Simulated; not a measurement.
Working through energies of removing a hydrogen of CH4OSSi, SMILES O[SiH2]C=S

Program: an electronic-structure code through its Python package.

The cells in order, each with its output:

**Cell 1**
```python
import dft
from ase import Atoms
```

**Cell 2**
```python
def single_point(molecule, charge=0, unpaired=0):
    calc = (
        molecule.calculation()
        .basis(gaussian="cc-pVDZ")
        .functional("r2SCAN")
    )
    if charge:
        calc = calc.charge(charge)
    if unpaired:
        calc = calc.spin("collinear", total=unpaired)
    report = calc.run(threads=1, pin="off").report
    if report["published_state_doubts"]:
        print("  doubts:", report["published_state_doubts"])
    return report["free_energy_ev"]

def without(molecule, index):
    rest = dft.Crystal.molecule()
    for i, site in enumerate(molecule.cartesian_sites):
        if i != index:
            rest = rest.atom(site.symbol, site.position_ang)
    return rest
```

**Cell 3**
```python
atoms = Atoms(["O", "Si", "C", "S", "H", "H", "H", "H"], positions=[
    (-1.3711, 1.0009, -0.1929),
    (0.1728, 0.678, 0.0885),
    (0.5876, -1.1144, -0.2058),
    (-0.4275, -2.2848, 0.1691),
    (-2.0453, 0.3252, -0.0196),
    (0.4764, 1.0897, 1.4859),
    (1.0355, 1.5455, -0.7797),
    (1.6637, -1.2972, -0.6012),
])
ch4ossi = dft.Crystal.molecule_from_ase(atoms)
```

**Cell 4**
```python
whole = single_point(ch4ossi, 0)
hydrogen = single_point(dft.Crystal.molecule().atom("H", (0, 0, 0)), 0, 1)
print(f"E(molecule) = {whole:.5f} eV, E(H) = {hydrogen:.5f} eV")
for index in [4, 6, 7]:
    radical = single_point(without(ch4ossi, index), 0, 1)
    print(f"H{index}: homolysis {96.485332 * (radical + hydrogen - whole):.1f} kJ/mol")
```
Output:
```text
E(molecule) = -21858.92653 eV, E(H) = -13.58415 eV
H4: homolysis 483.8 kJ/mol
H6: homolysis 378.1 kJ/mol
H7: homolysis 363.3 kJ/mol
```

Total energies depend on the basis set; only differences at equal settings carry meaning. The geometry is a force-field or estimated start, not a minimum of this method, and the basis set is short of its limit. All parts are taken at fixed geometry, without zero-point energy. It ran for 64 s on 1 thread of Arm Neoverse V2, with other jobs on the host, peak memory 0.31 GiB.
